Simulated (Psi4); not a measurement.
# HI (hydrogen iodide): DSD-PBEP86/def2-TZVPPD (core potential)

What is the vertical electron affinity of HI (hydrogen iodide) at DSD-PBEP86/def2-TZVPPD (core potential)? 

The calculation is run with Psi4 1.11.

3 further runs of the same task are left out: 2 that didn't finish, 1 set aside as unsound or not needed.

## (1) The structure to begin with

HI: 2 atoms, total charge 0, spin state singlet. As SMILES, `I`. Geometry: relaxed at PBE0-D4/def2-TZVP.

Bond lengths: I1–H2 1.610 Å.

## (2) A single-point energy at DSD-PBEP86/def2-TZVPPD (core potential)

The input, input.dat:

```
memory 1.6 GB

molecule mol {
  I
  H 1 R2

  R2 = 1.609958
  symmetry c1
  no_reorient
  no_com
}

set {
  basis def2-TZVPPD
  puream true
  e_convergence 1e-09
  d_convergence 1e-08
  scf_type pk
  dft_radial_points 99
  dft_spherical_points 590
  num_frozen_docc 4
}

result, w = energy('dsd-pbep86', return_wfn=True)
print_variables()
```

Command:

```bash
$ psi4 -n 1 input.dat output.dat
```

output.dat:

```text
[...]
    !!!  WARNING: ECP capability is in beta. Please check occupations closely.  !!!
[...]
  Running in c1 symmetry.
[...]
  Nuclear repulsion =    8.217251795854303
[...]
  Multiplicity = 1
[...]
  Nalpha       = 13
  Nbeta        = 13
[...]
    Number of basis functions: 76
[...]
   @RKS iter   1:  -297.47383400014081   -2.36753e+00   1.04169e-02 ADIIS/DIIS
[...]
   @RKS iter  11:  -297.74663870624164   -6.02540e-12   4.51308e-09 DIIS
[...]
    Orbital Energies [Eh]
    ---------------------
    Doubly Occupied:
       1A     -7.440544     2A     -5.354383     3A     -5.344535
       4A     -5.344535     5A     -2.174731     6A     -2.169545
       7A     -2.169545     8A     -2.159861     9A     -2.159861
      10A     -0.852210    11A     -0.494665    12A     -0.355856
      13A     -0.355856
[...]
  @RKS Final Energy:  -297.74663870624164
   => Energetics <=
    Nuclear Repulsion Energy =              8.2172517958543025
    One-Electron Energy =                -534.6153866030316522
    Two-Electron Energy =                 235.1771638358538610
    DFT Exchange-Correlation Energy =      -6.5256677349181818
    Empirical Dispersion Energy =           0.0000000000000000
    VV10 Nonlocal Energy =                  0.0000000000000000
    Total Energy =                       -297.7466387062416402
[...]
 Multipole Moments:
 ------------------------------------------------------------------------------------
     Multipole            Electronic (a.u.)      Nuclear  (a.u.)        Total (a.u.)
 ------------------------------------------------------------------------------------
 L = 1.  Multiply by 2.5417464519 to convert [e a0] to [Debye]
 Dipole X            :          0.0000000            0.0000000            0.0000000
 Dipole Y            :          0.0000000            0.0000000            0.0000000
 Dipole Z            :         -2.2165106            2.4191335            0.2026230
 Magnitude           :                                                    0.2026230
[...]
```

It took 3.9 s on 1 thread of Intel Xeon 6975P-C (Granite Rapids), shared host; peak memory 0.5 GiB.

## (3) The doublet anion

The input, input.json:

```json
{
 "schema_name": "qcschema_input",
 "schema_version": 1,
 "molecule": {
  "schema_name": "qcschema_molecule",
  "schema_version": 2,
  "symbols": ["I", "H"],
  "geometry": [-1.2923837, 0.46449468, -0.65422318, 1.2923837, -0.46449468, 0.65422318],
  "molecular_charge": -1,
  "molecular_multiplicity": 2,
  "fix_symmetry": "c1"
 },
 "driver": "energy",
 "model": {
  "method": "dsd-pbep86",
  "basis": "def2-TZVPPD"
 },
 "keywords": {
  "reference": "uks",
  "puream": true,
  "e_convergence": 1e-09,
  "d_convergence": 1e-08,
  "scf_type": "pk",
  "dft_radial_points": 99,
  "dft_spherical_points": 590,
  "num_frozen_docc": 4,
  "maxiter": 200
 }
}
```

Command:

```bash
$ psi4 --qcschema input.json -n 1 --memory 1600MB
```

stdout:

```text
[...]
                   'protocols': {'error_correction': {'default_policy': True, 'policies': None},
                                 'native_files': 'none',
[...]
    !!!  WARNING: ECP capability is in beta. Please check occupations closely.  !!!
[...]
  Running in c1 symmetry.
[...]
  Nuclear repulsion =    8.217251165212911
[...]
  Multiplicity = 2
[...]
  Nalpha       = 14
  Nbeta        = 13
[...]
    Number of basis functions: 76
[...]
   @UKS iter   1:  -297.26004067206719   -2.14041e+00   1.21250e-02 DIIS/ADIIS
[...]
   @UKS iter  25:  -297.70639091625975   -6.02540e-12   2.57889e-09 DIIS
[...]
   @S^2 Observed:                7.575521299E-01
[...]
    Orbital Energies [Eh]
    ---------------------
    Alpha Occupied:
       1A     -7.221543     2A     -5.133437     3A     -5.125912
       4A     -5.125912     5A     -1.954336     6A     -1.949430
       7A     -1.949430     8A     -1.942427     9A     -1.942427
      10A     -0.643233    11A     -0.291507    12A     -0.152971
      13A     -0.152971    14A      0.055686
    Alpha Virtual:
      15A      0.152231    16A      0.161963    17A      0.161963
      18A      0.232826    19A      0.288288    20A      0.288288
      21A      0.296663    22A      0.296663    23A      0.351922
      24A      0.366991    25A      0.444020    26A      0.444020
[...]
  @UKS Final Energy:  -297.70639091625975
   => Energetics <=
    Nuclear Repulsion Energy =              8.2172511652129110
    One-Electron Energy =                -540.2085235920185369
    Two-Electron Energy =                 240.8653226664008002
    DFT Exchange-Correlation Energy =      -6.5804411558549489
    Empirical Dispersion Energy =           0.0000000000000000
    VV10 Nonlocal Energy =                  0.0000000000000000
    Total Energy =                       -297.7063909162597497
[...]
 Multipole Moments:
 ------------------------------------------------------------------------------------
     Multipole            Electronic (a.u.)      Nuclear  (a.u.)        Total (a.u.)
 ------------------------------------------------------------------------------------
 L = 1.  Multiply by 2.5417464519 to convert [e a0] to [Debye]
 Dipole X            :          0.0000000            0.0000000            0.0000000
 Dipole Y            :          0.0000000           -0.0000000            0.0000000
 Dipole Z            :         -2.4780593            2.4191337           -0.0589256
 Magnitude           :                                                    0.0589256
[...]
```

The result, in JSON:

```text
{
 "driver": "energy",
 "model": {
  "method": "dsd-pbep86",
  "basis": "def2-TZVPPD"
 },
 "success": true,
 "return_result": -297.9675653509198,
 "properties": {
  "calcinfo_nbasis": 76,
  "calcinfo_nmo": 76,
  "calcinfo_nalpha": 14,
  "calcinfo_nbeta": 13,
  "calcinfo_natom": 2,
  "nuclear_repulsion_energy": 8.217251165212911,
  "return_energy": -297.9675653509198,
  "scf_one_electron_energy": -540.2085235920185,
  "scf_two_electron_energy": 240.8653226664008,
  "scf_xc_energy": -6.580441155854949,
  "scf_dipole_moment": [3.6386552051506825e-09, 4.841990480863326e-09, -0.05892559512704709],
  "scf_total_energy": -297.70639091625975,
  "scf_iterations": 25
 }
}
```

Run time: 8.7 s. Hardware: 1 thread of Intel Xeon 6975P-C (Granite Rapids), shared host; peak memory 0.49 GiB.

## (4) Results

Level: DSD-PBEP86/def2-TZVPPD (core potential), 4 core orbitals frozen.

| quantity | value |
| --- | --- |
| singlet HI: total energy | -297.99833 Eh |
| singlet HI: HOMO energy (SCF part's orbitals) | -9.68 eV |
| singlet HI: LUMO energy (SCF part's orbitals) | 0.75 eV |
| singlet HI: HOMO–LUMO gap (SCF part's orbitals) | 10.43 eV |
| doublet anion: total energy | -297.96757 Eh |
| doublet anion: HOMO energy (SCF part's orbitals) (highest over α and β) | 1.52 eV |
| doublet anion: LUMO energy (SCF part's orbitals) (lowest over α and β) | 4.14 eV |
| doublet anion: ⟨S²⟩ | 0.758 |
| vertical electron affinity (to the doublet anion) | -0.837 eV |

In words: The anion lies 0.84 eV (19.3 kcal/mol) above the neutral: the electron isn't bound at this level, and such a value depends on the basis. The HOMO (doublet anion) lies at positive energy, 1.52 eV; only total energies tell whether the electron is bound.
